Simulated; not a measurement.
# PaF2 (fluorite): from the first guess to the electronic structure, part 3 of 4

What volume does PaF2 (fluorite) take, and is it a metal or an insulator at this level? The pressure is brought towards zero step by step, and the electronic structure follows. The start comes from a prototype table, not from a measured structure.

DFT PBEsol, scalar-relativistic, plane waves, PAW. The steps go on from the part before.

## (7) Next volume: 15.330 Å³/atom (PBEsol, 6×6×6 mesh)

input.yaml reads:

```yaml
crystal:
  lattice:
    - [0.0, 2.8436713704, 2.8436713704]
    - [2.8436713704, 0.0, 2.8436713704]
    - [2.8436713704, 2.8436713704, 0.0]
  atoms:
    - { symbol: Pa, position: [0.0, 0.0, 0.0], spin: 1.09 }
    - { symbol: F, position: [0.25, 0.25, 0.25] }
    - { symbol: F, position: [0.75, 0.75, 0.75] }
basis:
  ecutwfc: 420
  ecutrho_ratio: 4
kpoints:
  mp_grid: { grid: [6, 6, 6] }
hamiltonian:
  xc: pbesol
scf:
  occupations: { method: gaussian, width: 0.05 }
output:
  forces: true
  stress: true
  eigenvalues: true
  populations: true
magnetization:
  spin_polarized: true
```

Command:

```console
$ dft run input.yaml --threads 4 --pin off --max-ram 4096MiB --backend cpu --events-out ev --progress --plain --runs-dir out
```

The program printed, cut to the lines that bear on the results:

```text
Warning: where an SCF of this run starts from atoms to list the orders of its open shells, Pa (site 0, from 0) starts with 1.24 μB on its 5f shell, in the place of the 1.09 μB that the deck gives it: an open f shell starts with all that it can hold by Hund's first rule. To start from [...]
Warning: RAYON_NUM_THREADS=4 ignored (pool sized by the plan → 4); use --threads N
[...]
  atom   1  Pa    -0.00000000     0.00000000    -0.00000000
  atom   2  F     -0.00000000     0.00000000     0.00000000
  atom   3  F     -0.00000000    -0.00000000     0.00000000
[...]
--- Stress (GPa, compression-positive) ---
       -0.028698      -0.000000       0.000000
        0.000000      -0.028698       0.000000
        0.000000       0.000000      -0.028698
  P = ⅓ Tr σ = -0.0287 GPa (-0.287 kbar)
--- Band table (eV; the first three rows and the last of 32) ---
[... band rows left out ...]
[...]
--- Löwdin populations: 3 sites ---
  site symbol       q [e]    m [muB]
     0     Pa     12.4482     1.1906
     1      F      7.2391    -0.0062
     2      F      7.2391    -0.0062
  spilling = 0.002724 (of n_electrons = 27.000000)
```

It took 0.72 s on 4 threads of AMD EPYC 9R45 (Zen 5), shared host; peak memory 0.42 GiB.

Result: volume 15.330 Å³/atom, pressure -0.03 GPa, a metal on this mesh, moments in the atoms' spheres Pa 0.94 μB.

## (8) The same volume on a finer mesh

input.yaml: that of step 7 with these lines changed.

```diff
@@ -6,3 +6,3 @@
   atoms:
-    - { symbol: Pa, position: [0.0, 0.0, 0.0], spin: 1.09 }
+    - { symbol: Pa, position: [0.0, 0.0, 0.0], spin: 1.03 }
     - { symbol: F, position: [0.25, 0.25, 0.25] }
@@ -13,3 +13,3 @@
 kpoints:
-  mp_grid: { grid: [6, 6, 6] }
+  mp_grid: { grid: [10, 10, 10] }
 hamiltonian:
@@ -18,2 +18,3 @@
   occupations: { method: gaussian, width: 0.05 }
+  lower_state_search: "off"
 output:
@@ -25 +26,7 @@
   spin_polarized: true
+checkpoint:
+  read: start.run
+  write: ck
+  compress: false
+  write_wavefunctions: false
+  write_every: 100000
```

It reads its starting density from start.run, saved by an earlier run on this cell.

Command:

```console
$ dft run input.yaml --threads 4 --pin off --max-ram 4096MiB --backend cpu --events-out ev --progress --plain --runs-dir out
```

The program printed, cut to the lines that bear on the results:

```text
Warning: checkpoint.read: spin seed differs: saved d71fee088e5b…, current c8cee1f5cfdb…; the loaded state replaces the seed-built initial guess (but the starting_ns of a DFT+U solve that opens without the state's occupation matrices), so the run may converge into the producing seed's [...]
Warning: RAYON_NUM_THREADS=4 ignored (pool sized by the plan → 4); use --threads N
[...]
  atom   1  Pa    -0.00000000     0.00000000     0.00000000
  atom   2  F      0.00000000     0.00000000     0.00000000
  atom   3  F     -0.00000000    -0.00000000    -0.00000000
[...]
--- Stress (GPa, compression-positive) ---
       -0.135220      -0.000000       0.000000
       -0.000000      -0.135220       0.000000
        0.000000       0.000000      -0.135220
  P = ⅓ Tr σ = -0.1352 GPa (-1.352 kbar)
--- Band table (eV; the first three rows and the last of 94) ---
[... band rows left out ...]
[...]
--- Löwdin populations: 3 sites ---
  site symbol       q [e]    m [muB]
     0     Pa     12.4490     1.1990
     1      F      7.2387    -0.0041
     2      F      7.2387    -0.0041
  spilling = 0.002727 (of n_electrons = 27.000000)
```

Wall time 0.78 s (4 threads of AMD EPYC 9R45 (Zen 5), shared host); peak memory 0.46 GiB.

Result: volume 15.330 Å³/atom, pressure -0.14 GPa, metallic, moments in the atoms' spheres Pa 0.94 μB.

## (9) Next volume: 15.269 Å³/atom

input.yaml reads:

```yaml
crystal:
  lattice:
    - [0.0, 2.8398747419, 2.8398747419]
    - [2.8398747419, 0.0, 2.8398747419]
    - [2.8398747419, 2.8398747419, 0.0]
  atoms:
    - { symbol: Pa, position: [0.0, 0.0, 0.0], spin: 1.03 }
    - { symbol: F, position: [0.25, 0.25, 0.25] }
    - { symbol: F, position: [0.75, 0.75, 0.75] }
basis:
  ecutwfc: 420
  ecutrho_ratio: 4
kpoints:
  mp_grid: { grid: [10, 10, 10] }
hamiltonian:
  xc: pbesol
scf:
  occupations: { method: gaussian, width: 0.05 }
output:
  forces: true
  stress: true
  eigenvalues: true
  populations: true
magnetization:
  spin_polarized: true
```

Command:

```console
$ dft run input.yaml --threads 4 --pin off --max-ram 4096MiB --backend cpu --events-out ev --progress --plain --runs-dir out
```

The program printed, cut to the lines that bear on the results:

```text
Warning: where an SCF of this run starts from atoms to list the orders of its open shells, Pa (site 0, from 0) starts with 1.24 μB on its 5f shell, in the place of the 1.03 μB that the deck gives it: an open f shell starts with all that it can hold by Hund's first rule. To start from [...]
Warning: RAYON_NUM_THREADS=4 ignored (pool sized by the plan → 4); use --threads N
[...]
  atom   1  Pa    -0.00000000     0.00000000    -0.00000000
  atom   2  F     -0.00000000    -0.00000000    -0.00000000
  atom   3  F     -0.00000000     0.00000000     0.00000000
[...]
--- Stress (GPa, compression-positive) ---
        0.349937      -0.000000       0.000000
        0.000000       0.349937       0.000000
        0.000000       0.000000       0.349937
  P = ⅓ Tr σ = 0.3499 GPa (3.499 kbar)
--- Band table (eV; the first three rows and the last of 94) ---
[... band rows left out ...]
[...]
--- Löwdin populations: 3 sites ---
  site symbol       q [e]    m [muB]
     0     Pa     12.4533     1.1989
     1      F      7.2365    -0.0040
     2      F      7.2365    -0.0040
  spilling = 0.002731 (of n_electrons = 27.000000)
```

Wall time 1.3 s (4 threads of AMD EPYC 9R45 (Zen 5), shared host); peak memory 0.51 GiB.

This gives: volume 15.269 Å³/atom, pressure 0.35 GPa, no gap, moments in the atoms' spheres Pa 0.93 μB.

## (10) Next volume: 15.313 Å³/atom

input.yaml: that of step 9 with these lines changed.

```diff
@@ -2,5 +2,5 @@
   lattice:
-    - [0.0, 2.8398747419, 2.8398747419]
-    - [2.8398747419, 0.0, 2.8398747419]
-    - [2.8398747419, 2.8398747419, 0.0]
+    - [0.0, 2.8426057823, 2.8426057823]
+    - [2.8426057823, 0.0, 2.8426057823]
+    - [2.8426057823, 2.8426057823, 0.0]
   atoms:
```

Command:

```console
$ dft run input.yaml --threads 4 --pin off --max-ram 4096MiB --backend cpu --events-out ev --progress --plain --runs-dir out
```

The program printed, cut to the lines that bear on the results:

```text
Warning: where an SCF of this run starts from atoms to list the orders of its open shells, Pa (site 0, from 0) starts with 1.24 μB on its 5f shell, in the place of the 1.03 μB that the deck gives it: an open f shell starts with all that it can hold by Hund's first rule. To start from [...]
Warning: RAYON_NUM_THREADS=4 ignored (pool sized by the plan → 4); use --threads N
[...]
  atom   1  Pa    -0.00000000     0.00000000    -0.00000000
  atom   2  F      0.00000000     0.00000000    -0.00000000
  atom   3  F     -0.00000000    -0.00000000     0.00000000
[...]
--- Stress (GPa, compression-positive) ---
       -0.000112      -0.000000       0.000000
       -0.000000      -0.000112       0.000000
       -0.000000       0.000000      -0.000112
  P = ⅓ Tr σ = -0.0001 GPa (-0.001 kbar)
--- Band table (eV; the first three rows and the last of 94) ---
[... band rows left out ...]
[...]
--- Löwdin populations: 3 sites ---
  site symbol       q [e]    m [muB]
     0     Pa     12.4502     1.1990
     1      F      7.2381    -0.0040
     2      F      7.2381    -0.0040
  spilling = 0.002728 (of n_electrons = 27.000000)
```

It took 1.3 s on 4 threads of AMD EPYC 9R45 (Zen 5), shared host; peak memory 0.51 GiB.

This gives: volume 15.313 Å³/atom, pressure 0.00 GPa, metallic, moments in the atoms' spheres Pa 0.93 μB.

## (11) The volume search in one table

```csv
step,level,mesh,relaxed,volume (Å³/atom),pressure (GPa)
2,PBEsol,6×6×6,nothing,19.167,-13.79
3,PBEsol,6×6×6,nothing,18.208,-12.93
4,PBEsol,6×6×6,nothing,17.298,-10.66
5,PBEsol,6×6×6,nothing,16.433,-6.87
6,PBEsol,6×6×6,nothing,15.611,-2.01
7,PBEsol,6×6×6,nothing,15.330,-0.03
8,PBEsol,10×10×10,nothing,15.330,-0.14
9,PBEsol,10×10×10,nothing,15.269,0.35
10,PBEsol,10×10×10,nothing,15.313,0.00
```

The cell before and after:

| cell as typed | before | after | change |
| --- | --- | --- | --- |
| a (Å) | 4.332 | 4.020 | -7.2 % |
| b (Å) | 4.332 | 4.020 | -7.2 % |
| c (Å) | 4.332 | 4.020 | -7.2 % |
| volume (Å³/atom) | 19.167 | 15.313 | -20.1 % |
| shortest distance (Å) | 2.653 | 2.462 | -7.2 % |
| space group | Fm-3m | Fm-3m | same |

(Part 3 of 4 ends here.)
